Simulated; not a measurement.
# NaRh2: one candidate structure, part 4 of 4

Where does NaRh2 go from the start given, TbCd2 type (P6/mmm, No. 191)?

DFT PBE, scalar-relativistic, plane waves, PAW. Earlier steps stand in the parts before.

### Step 5. Variant: ecutwfc 200 eV, mp_grid.grid [4, 4, 6], chi_scale 0.1

Contents of input.yaml:

```yaml
crystal:
  lattice:
    - [4.5592528098, 0.0, 0.0]
    - [-2.2796264049, 3.9484287556, 0.0]
    - [0.0, 0.0, 2.6619836877]
  atoms:
    - { symbol: Na, position: [0.0, 0.0, 0.0] }
    - { symbol: Rh, position: [0.3333333333, 0.6666666667, 0.5] }
    - { symbol: Rh, position: [0.6666666667, 0.3333333333, 0.5] }
basis:
  ecutwfc: "200 eV"
kpoints:
  mp_grid: { grid: [4, 4, 6] }
hamiltonian:
  xc: pbe
scf:
  occupations: { method: gaussian, width: 0.1 }
  initial_density: { chi_scale: 0.1 }
output:
  forces: true
  eigenvalues: true
  stress: true
```

Run with:

```bash
$ dft run input.yaml --threads 1 --pin off --max-ram 2560MiB --backend cpu --events-out ev --progress --plain --runs-dir out
```

What it wrote, cut to the lines that bear on the results:

```text
Warning: basis.ecutwfc = 200 eV is below the records' recommended 420 eV, and the density's cutoff is lower with it unless basis.ecutrho_ratio is high enough to keep the records' density cutoff: compare with a run at a higher cutoff
Warning: RAYON_NUM_THREADS=1 ignored (pool sized by the plan → 1); use --threads N
[...]
Pseudopotentials: kind: paw
Pseudopotential: Na, paw, valence charge 9, recommended cutoff 420 eV (normal), Na.paw
Pseudopotential: Rh, paw, valence charge 17, recommended cutoff 420 eV (normal), Rh.paw
Functional definition: PBE
[...]
Free energy (F): -14266.973582 eV
[...]
E sigma→0 (E₀):  -14266.951831 eV
Entropy (-TS):   -0.043502 eV (-14.501 meV/atom)
Fermi energy:    13.942775 eV
[...]
--- Forces (eV/Å), atoms counted from 1 ---
  atom   1  Na     0.00000000     0.00000000     0.00000000
  atom   2  Rh    -0.00000000     0.00000000    -0.00000000
  atom   3  Rh    -0.00000000    -0.00000000     0.00000000
[...]
--- Stress (GPa, compression-positive) ---
       -5.963713       0.000000      -0.000000
        0.000000      -5.963713      -0.000000
       -0.000000      -0.000000     -10.878004
  P = ⅓ Tr σ = -7.6018 GPa (-76.018 kbar)
--- Band table (eV; the first three rows and the last of 16) ---
[... band rows left out ...]
[...]
```

Wall time 0.45 s (1 thread of Intel Xeon 6975P-C (Granite Rapids), shared host); peak memory 0.29 GiB.

```
    run     ending  energy change  pressure (GPa)  gap (eV)  force (eV/Å)  cycles    time
 step 4  converged              0             0.0      0.00          0.00       -    36 s
variant  converged  +7.99 eV/atom            -7.6      0.00          0.00       8  0.45 s
```

Changing the cutoff, k-point mesh and start moves the energy by +7.99 eV/atom, and the pressure goes from 0.0 to -7.6 GPa. More than one kind of setting changed, and this run alone doesn't tell their shares apart. The log warns that the cutoff is under what these potentials recommend, so the shift holds truncation error. The variant is not converged in its settings.

### Step 6. Results

This closing draws on all 4 parts. Changes of volume or cell count from the first structure of part 1.

Formation energies count from the elements, computed with the same settings in runs not shown here.

| quantity | value |
| --- | --- |
| cell | a = 4.559 Å, b = 4.559 Å, c = 2.662 Å, α = 90.00°, β = 90.00°, γ = 120.00° |
| space group | P6/mmm (No. 191) |
| volume | 15.97 Å³/atom |
| gap on the mesh | none (metal) |
| formation energy from the elements | +0.420 eV/atom |

**Reading.** The space group stayed P6/mmm, and from the first guess the volume went from 14.31 to 15.97 Å³/atom. The formation energy of +0.42 eV/atom is positive, so the elements lie lower than this structure; another structure of the compound can lie lower.
